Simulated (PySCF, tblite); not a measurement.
# C5H13AlSi: geometry, infrared bands and NMR shifts

Wanted: the infrared bands and NMR shifts of C5H13AlSi (`C[CH2][Al]1[CH2]C[SiH2][CH2]1`), by calculation.

Programs: tblite 0.8.0 and PySCF 2.14.0, with density-fitted response routines of our own. Each step states its level of theory. These are calculated values for one molecule in the gas phase, unless marked as measured. Atoms count from 0, in the outputs and in this text.

### Step 1. Starting geometry

20 atoms, charge 0, multiplicity 1; geometry from: force field or distance geometry start.

Bonds of the start (Å): C0–C1 1.53, C1–Al2 1.98, Al2–C3 2.02, C3–C4 1.52, C4–Si5 1.88, Si5–C6 1.88, C6–Al2 2.02, C0–H7 1.12, C0–H8 1.09, C0–H9 1.10, C1–H10 1.10, C1–H11 1.12, C3–H12 1.09, C3–H13 1.11, C4–H14 1.09, C4–H15 1.11, Si5–H16 1.48, Si5–H17 1.44, C6–H18 1.10, C6–H19 1.11.

### Step 2. Optimising the geometry with GFN2-xTB

Job settings and geometry (Å):

```
{"job": {"kind": "relax", "xc": "GFN2-xTB", "basis": "xTB"}, "charge": 0, "multiplicity": 1}
C      2.962600    -0.358400    -0.151100
C      2.171900     0.455100     0.878700
Al     0.270000    -0.079600     0.689400
C     -0.448200    -0.821500    -1.051600
C     -1.931600    -0.952100    -0.741600
Si    -2.360000     0.804400    -0.235000
C     -1.353100     0.916700     1.349200
H      2.279200    -1.194000    -0.452200
H      3.860100    -0.816200     0.254000
H      3.101400     0.279100    -1.037200
H      2.329200     1.535100     0.772900
H      2.487000     0.100400     1.888400
H     -0.335500    -0.086800    -1.842400
H      0.009400    -1.804600    -1.280300
H     -2.114600    -1.670500     0.058400
H     -2.509000    -1.241300    -1.641700
H     -1.752000     1.694200    -1.243000
H     -3.774200     1.015200    -0.036800
H     -1.127800     1.945400     1.656000
H     -1.769800     0.290000     2.162700
```

Launch:

```
OMP_NUM_THREADS=1 python probes_run.py task.json out
```

The driver reads the jobs from task.json and runs them one after another.

The program printed:

```text
step      E/eV     max force
  0    -545.24111    1.615
  1    -545.39631    1.196
  2    -545.56355    0.794
  3    -545.66247    0.715
  4    -545.72033    0.593
  5    -545.75044    0.444
  6    -545.77777    0.400
  7    -545.79673    0.315
  8    -545.80929    0.247
  9    -545.81988    0.212
 10    -545.83026    0.273
 11    -545.83933    0.255
 12    -545.84725    0.256
 13    -545.85471    0.206
 14    -545.86250    0.227
 15    -545.87124    0.243
 16    -545.88015    0.289
 17    -545.88863    0.272
 18    -545.89773    0.222
 19    -545.90785    0.277
 20    -545.91764    0.228
 21    -545.92587    0.189
 22    -545.93230    0.154
 23    -545.93765    0.169
 24    -545.94294    0.192
 25    -545.94748    0.147
 26    -545.95046    0.121
 27    -545.95254    0.110
 28    -545.95451    0.110
 29    -545.95651    0.113
 30    -545.95836    0.083
 31    -545.95997    0.083
 32    -545.96163    0.101
 33    -545.96357    0.123
 34    -545.96562    0.097
 35    -545.96740    0.083
 36    -545.96881    0.100
 37    -545.97017    0.133
 38    -545.97189    0.128
 39    -545.97338    0.093
 40    -545.97445    0.062
 41    -545.97531    0.075
 42    -545.97631    0.085
 43    -545.97750    0.082
 44    -545.97873    0.075
 45    -545.97974    0.065
 46    -545.98060    0.063
 47    -545.98161    0.066
 48    -545.98286    0.080
 49    -545.98420    0.080
 50    -545.98535    0.080
 51    -545.98630    0.071
 52    -545.98717    0.067
 53    -545.98796    0.070
 54    -545.98857    0.053
 55    -545.98904    0.046
 56    -545.98954    0.054
 57    -545.99012    0.064
 58    -545.99077    0.068
 59    -545.99151    0.057
 60    -545.99251    0.053
 61    -545.99309    0.056
 62    -545.99367    0.046
 63    -545.99396    0.032
 64    -545.99415    0.029
 65    -545.99433    0.029
 66    -545.99452    0.028
 67    -545.99469    0.025
 68    -545.99482    0.028
 69    -545.99494    0.026
 70    -545.99506    0.023
 71    -545.99519    0.021
 72    -545.99531    0.021
 73    -545.99542    0.022
 74    -545.99554    0.028
 75    -545.99569    0.030
 76    -545.99586    0.027
 77    -545.99605    0.031
 78    -545.99625    0.030
 79    -545.99644    0.038
 80    -545.99663    0.038
 81    -545.99684    0.035
 82    -545.99708    0.045
 83    -545.99734    0.056
 84    -545.99758    0.045
 85    -545.99778    0.031
 86    -545.99799    0.030
 87    -545.99822    0.049
 88    -545.99847    0.058
 89    -545.99871    0.040
 90    -545.99890    0.023
 91    -545.99905    0.027
 92    -545.99920    0.035
 93    -545.99936    0.034
 94    -545.99948    0.022
 95    -545.99956    0.017
 96    -545.99962    0.018
 97    -545.99968    0.019
 98    -545.99977    0.020
 99    -545.99987    0.024
100    -545.99996    0.022
101    -546.00003    0.022
102    -546.00009    0.019
103    -546.00016    0.020
104    -546.00024    0.020
105    -546.00032    0.019
106    -546.00039    0.020
107    -546.00047    0.026
108    -546.00056    0.026
109    -546.00067    0.028
110    -546.00080    0.027
111    -546.00092    0.025
112    -546.00104    0.024
113    -546.00119    0.027
114    -546.00140    0.036
115    -546.00163    0.035
116    -546.00184    0.036
117    -546.00199    0.030
118    -546.00213    0.030
119    -546.00229    0.030
120    -546.00248    0.025
121    -546.00262    0.019
122    -546.00269    0.019
123    -546.00274    0.016
124    -546.00279    0.014
125    -546.00287    0.018
126    -546.00296    0.030
127    -546.00306    0.035
128    -546.00315    0.027
129    -546.00322    0.019
130    -546.00326    0.014
131    -546.00329    0.017
132    -546.00332    0.013
133    -546.00334    0.008
```

The steps of the relaxation: (not every step is listed)

| step | energy from step 0 (eV) | largest force (eV/Å) |
| --- | --- | --- |
| 0 | 0.0000 | 1.6148 |
| 1 | -0.1552 | 1.1965 |
| 2 | -0.3224 | 0.7937 |
| 3 | -0.4214 | 0.7154 |
| 4 | -0.4792 | 0.5930 |
| 5 | -0.5093 | 0.4439 |
| 6 | -0.5367 | 0.3996 |
| 7 | -0.5556 | 0.3147 |
| 8 | -0.5682 | 0.2474 |
| 20 | -0.6765 | 0.2276 |
| 32 | -0.7205 | 0.1011 |
| 44 | -0.7376 | 0.0747 |
| 56 | -0.7484 | 0.0537 |
| 68 | -0.7537 | 0.0282 |
| 80 | -0.7555 | 0.0377 |
| 92 | -0.7581 | 0.0345 |
| 104 | -0.7591 | 0.0203 |
| 116 | -0.7607 | 0.0357 |
| 128 | -0.7620 | 0.0270 |
| 129 | -0.7621 | 0.0193 |
| 130 | -0.7621 | 0.0143 |
| 131 | -0.7622 | 0.0172 |
| 132 | -0.7622 | 0.0135 |
| 133 | -0.7622 | 0.0075 |

Close pairs (by a distance rule), those that changed most:

| bond | before (Å) | after (Å) | change (Å) |
| --- | --- | --- | --- |
| C4–Si5 | 1.878 | 1.910 | +0.032 |
| C0–H7 | 1.121 | 1.090 | -0.031 |
| Si5–C6 | 1.880 | 1.911 | +0.030 |
| Si5–H17 | 1.443 | 1.472 | +0.029 |
| C3–C4 | 1.521 | 1.542 | +0.021 |
| C1–Al2 | 1.985 | 2.004 | +0.019 |
| C3–H12 | 1.085 | 1.101 | +0.016 |
| C1–H11 | 1.116 | 1.100 | -0.016 |

The end geometry stands in the next job.

### Step 3. Harmonic vibrations with GFN2-xTB

Job settings and geometry (Å):

```
{"job": {"kind": "ir", "xc": "GFN2-xTB", "basis": "xTB"}, "charge": 0, "multiplicity": 1}
C      3.117200    -0.442664    -0.059842
C      2.222828     0.231847     0.995111
Al     0.305384     0.233003     0.413348
C     -0.444374    -0.779608    -1.158209
C     -1.955016    -0.881569    -0.864808
Si    -2.594075     0.747758    -0.099783
C     -1.267640     1.186858     1.203431
H      2.800415    -1.471716    -0.229435
H      4.163237    -0.456530     0.249219
H      3.050570     0.083811    -1.012312
H      2.585754     1.255657     1.170333
H      2.361397    -0.284004     1.956778
H     -0.315355    -0.201147    -2.086207
H     -0.037703    -1.772787    -1.388327
H     -2.122688    -1.687591    -0.145544
H     -2.514191    -1.150727    -1.763882
H     -2.661652     1.784796    -1.145079
H     -3.945470     0.553177     0.451396
H     -1.186512     2.268540     1.330681
H     -1.567257     0.793577     2.180093
```

The program printed:

```text
mode    cm-1     km/mol
  1     -11.7      0.01
  2      46.4      0.24
  3      70.9      0.13
  4     129.4      0.85
  5     148.6      0.41
  6     175.4     11.43
  7     206.8      1.33
  8     239.7     13.73
  9     304.9     11.19
 10     417.3      2.76
 11     468.8     35.74
 12     483.1     11.98
 13     511.5      3.55
 14     557.0     26.59
 15     595.9    129.69
 16     618.6     76.16
 17     660.7    158.45
 18     679.5      2.04
 19     692.7    193.80
 20     733.6    112.06
 21     771.0    172.71
 22     796.3    260.57
 23     881.7     25.27
 24     904.5      1.42
 25     958.8     77.04
 26     968.6     48.29
 27    1019.3      3.59
 28    1027.5     26.21
 29    1028.5      8.29
 30    1087.3      3.60
 31    1214.2      3.72
 32    1222.1      5.43
 33    1239.1      0.98
 34    1271.9      1.87
 35    1406.4      0.15
 36    1427.5      0.89
 37    1464.7      0.09
 38    1469.7      0.72
 39    1489.5      1.37
 40    1500.3      1.28
 41    1501.4      1.84
 42    2163.1    434.57
 43    2180.4    371.46
 44    2849.3     18.88
 45    2855.1     62.67
 46    2876.6     49.95
 47    2892.3     53.01
 48    2912.1     27.36
 49    2937.4     82.72
 50    2941.8     26.78
 51    2957.5     67.87
 52    2983.0     76.33
 53    2992.4     39.56
 54    3003.7     26.98
```

The strongest bands and the atoms that carry them (share of the mass-weighted mode):

| cm⁻¹ | km/mol | atoms |
| --- | --- | --- |
| 596 | 129.7 | C6 16 %, Al2 16 %, H16 13 % |
| 661 | 158.4 | Al2 44 %, C1 17 %, C3 12 % |
| 693 | 193.8 | C6 24 %, H16 18 %, H17 18 %, Al2 17 % |
| 734 | 112.1 | Si5 22 %, C6 20 %, C4 16 %, H14 15 % |
| 771 | 172.7 | H16 43 %, H17 39 % |
| 796 | 260.6 | H15 19 %, C4 17 %, Si5 16 %, H14 13 % |
| 2163 | 434.6 | H16 89 % |
| 2180 | 371.5 | H17 90 % |

### Step 4. NMR shieldings: PBE0/pcSseg-1

The job, as its differences from that of step 3:

```diff
@@ -1,2 +1,2 @@
-{"job": {"kind": "ir", "xc": "GFN2-xTB", "basis": "xTB"}, "charge": 0, "multiplicity": 1}
+{"job": {"kind": "nmr", "xc": "PBE0", "basis": "pcSseg-1"}, "charge": 0, "multiplicity": 1}
 C      3.117200    -0.442664    -0.059842
```

With the program's defaults for keys left out, this is: GIAO PBE0/pcSseg-1 NMR shielding, non-relativistic, gas phase.

The program printed:

```text
coarse grid: 16744 points
cycle   1  E = -729.6199943899  dE =  3.015e-01  |g| = 6.153e-01  |ddm| = 3.901e+00
cycle   2  E = -729.5729978687  dE =  4.700e-02  |g| = 7.418e-01  |ddm| = 1.206e+00
cycle   3  E = -729.7211656888  dE = -1.482e-01  |g| = 4.238e-02  |ddm| = 7.193e-01
cycle   4  E = -729.7215588902  dE = -3.932e-04  |g| = 2.145e-02  |ddm| = 7.361e-02
cycle   5  E = -729.7216727620  dE = -1.139e-04  |g| = 6.297e-03  |ddm| = 2.503e-02
cycle   6  E = -729.7216830061  dE = -1.024e-05  |g| = 1.200e-03  |ddm| = 6.912e-03
cycle   7  E = -729.7216833799  dE = -3.738e-07  |g| = 2.126e-04  |ddm| = 1.627e-03
final grid: 149696 points
cycle   8  E = -729.7623754256  dE = -2.973e-05  |g| = 8.505e-03  |ddm| = 2.458e-02
cycle   9  E = -729.7623655089  dE =  9.917e-06  |g| = 1.051e-02  |ddm| = 1.653e-02
cycle  10  E = -729.7623943827  dE = -2.887e-05  |g| = 4.126e-04  |ddm| = 9.160e-03
cycle  11  E = -729.7623944111  dE = -2.840e-08  |g| = 1.868e-04  |ddm| = 5.500e-04
cycle  12  E = -729.7623944200  dE = -8.943e-09  |g| = 4.085e-05  |ddm| = 1.904e-04
cycle  13  E = -729.7623944204  dE = -3.820e-10  |g| = 1.110e-05  |ddm| = 4.743e-05
converged SCF energy = -729.7623944204

GIAO shielding tensors (ppm)
atom      isotropic    diamagn.    paramagn.     s11        s22        s33       span
  0 C      174.212     245.999     -71.787    166.576    170.968    185.091     18.515
  1 C      176.147     252.493     -76.346    164.133    178.475    185.832     21.699
  2 Al     244.414     798.183    -553.769    193.401    246.409    293.432    100.032
  3 C      177.317     252.627     -75.310    170.296    171.512    190.143     19.847
  4 C      177.163     250.835     -73.672    169.266    176.178    186.045     16.779
  5 Si     385.058     879.286    -494.228    334.215    388.693    432.265     98.050
  6 C      199.924     256.487     -56.563    182.457    199.533    217.781     35.325
  7 H       30.412      30.519      -0.108     25.872     29.566     35.796      9.924
  8 H       30.135      27.140       2.995     24.754     27.870     37.783     13.029
  9 H       30.567      30.420       0.147     26.438     29.244     36.020      9.582
 10 H       30.867      31.321      -0.454     26.181     29.801     36.618     10.437
 11 H       31.004      31.388      -0.384     26.402     29.735     36.876     10.474
 12 H       31.419      32.572      -1.154     26.197     29.873     38.187     11.990
 13 H       30.373      32.307      -1.934     24.703     29.352     37.066     12.363
 14 H       31.229      31.171       0.057     26.417     29.166     38.103     11.685
 15 H       30.220      29.131       1.089     24.549     28.127     37.984     13.436
 16 H       27.606      29.237      -1.631     23.960     25.531     33.327      9.366
 17 H       27.075      28.384      -1.310     23.256     24.874     33.095      9.838
 18 H       32.017      30.818       1.199     26.759     28.593     40.700     13.941
 19 H       32.337      31.005       1.331     27.033     28.800     41.177     14.144
```

Wall time 91 s (1 thread of Intel Xeon at 2.50GHz, shared host); peak memory 0.89 GiB.

Shifts follow as δ = σ(reference) − σ, with reference shieldings (ppm) from runs at the same level and on the same kind of geometry: ¹H TMS 31.72, ¹³C TMS 186.9, ²⁹Si TMS 349.2, ²⁷Al AlH4- 490.0. The references are single molecules in the gas phase. Shifts against hydride references such as AlH4− lie on their own scale. Atoms listed in one row are averaged.

| atoms | environment | σ (ppm) | δ (ppm) |
| --- | --- | --- | --- |
| C0 | methyl carbon | 174.2 | 12.7 |
| C1 | sp3 CH2 bonded to Al | 176.1 | 10.8 |
| C4 | sp3 CH2 bonded to Si | 177.2 | 9.8 |
| C3 | sp3 CH2 bonded to Al | 177.3 | 9.6 |
| C6 | sp3 CH2 bonded to Al and Si | 199.9 | -13.0 |
| H16, H17 | hydrogen on a silicon bonded to 2 C, in a 5-membered ring | 27.34 | 4.38 |
| H7, H8, H9 | hydrogen on a methyl carbon | 30.37 | 1.35 |
| H14, H15 | hydrogen on an sp3 CH2 bonded to Si | 30.72 | 0.99 |
| H12, H13 | hydrogen on an sp3 CH2 bonded to Al | 30.90 | 0.82 |
| H10, H11 | hydrogen on an sp3 CH2 bonded to Al | 30.94 | 0.78 |
| H18, H19 | hydrogen on an sp3 CH2 bonded to Al and Si | 32.18 | -0.46 |
| Al2 | aluminium bonded to 3 C, in a 5-membered ring | 244.4 | 245.6 |
| Si5 | silicon bonded to 2 C, 2 H, in a 5-membered ring | 385.1 | -35.9 |

Charges from the same density, by scheme (e):

| atoms | Mulliken | IAO | Hirshfeld | ESP fit |
| --- | --- | --- | --- | --- |
| C0 | -0.28 | -0.40 | -0.12 | 0.17 |
| C1 | -0.67 | -0.60 | -0.22 | -0.40 |
| Al2 | 1.08 | 0.99 | 0.56 | 0.76 |
| C3 | -0.62 | -0.61 | -0.22 | -0.07 |
| C4 | -0.52 | -0.53 | -0.17 | -0.29 |
| Si5 | 0.62 | 0.74 | 0.31 | 0.73 |
| C6 | -0.92 | -0.89 | -0.31 | -0.95 |

Mayer bond orders: C0–C1 1.03, C1–Al2 0.85, Al2–C3 0.85, C3–C4 1.00, C4–Si5 0.92, Si5–C6 0.94, C6–Al2 0.82.

Ring of atoms Al2, C3, C4, Si5, C6: NICS(0) -2.3, NICS(1) -2.5, NICS(1)zz -0.3 ppm (means of both faces).

### Step 5. What came out

| quantity | value |
| --- | --- |
| strongest single infrared mode (GFN2-xTB) | 2163 cm⁻¹, 435 km/mol |
| zero-point energy (GFN2-xTB) | 98.5 kcal/mol |
| ¹³C shifts against TMS (PBE0/pcSseg-1) | 12.7, 10.8, 9.8, 9.6, -13.0 ppm |
| ¹H shifts against TMS (PBE0/pcSseg-1, means over atoms taken as alike) | 4.38, 1.35, 0.99, 0.82, 0.78, -0.46 ppm |
| ²⁷Al shifts against AlH4- (PBE0/pcSseg-1) | 245.6 ppm |
| ²⁹Si shifts against TMS (PBE0/pcSseg-1) | -35.9 ppm |

**Reading.** Relaxing lowered the energy by 0.762 eV in 133 steps; the close pair that moved most is C4–Si5, from 1.878 to 1.910 Å. The lowest mode is slightly imaginary (12i cm⁻¹), a soft motion within the noise of the Hessian, so the minimum is not strictly shown. The strongest single mode, at 2163 cm⁻¹, moves mainly H16. GFN2-xTB is a fitted tight-binding method: band positions and strengths are rough. Its intensities can rank the bands wrongly.
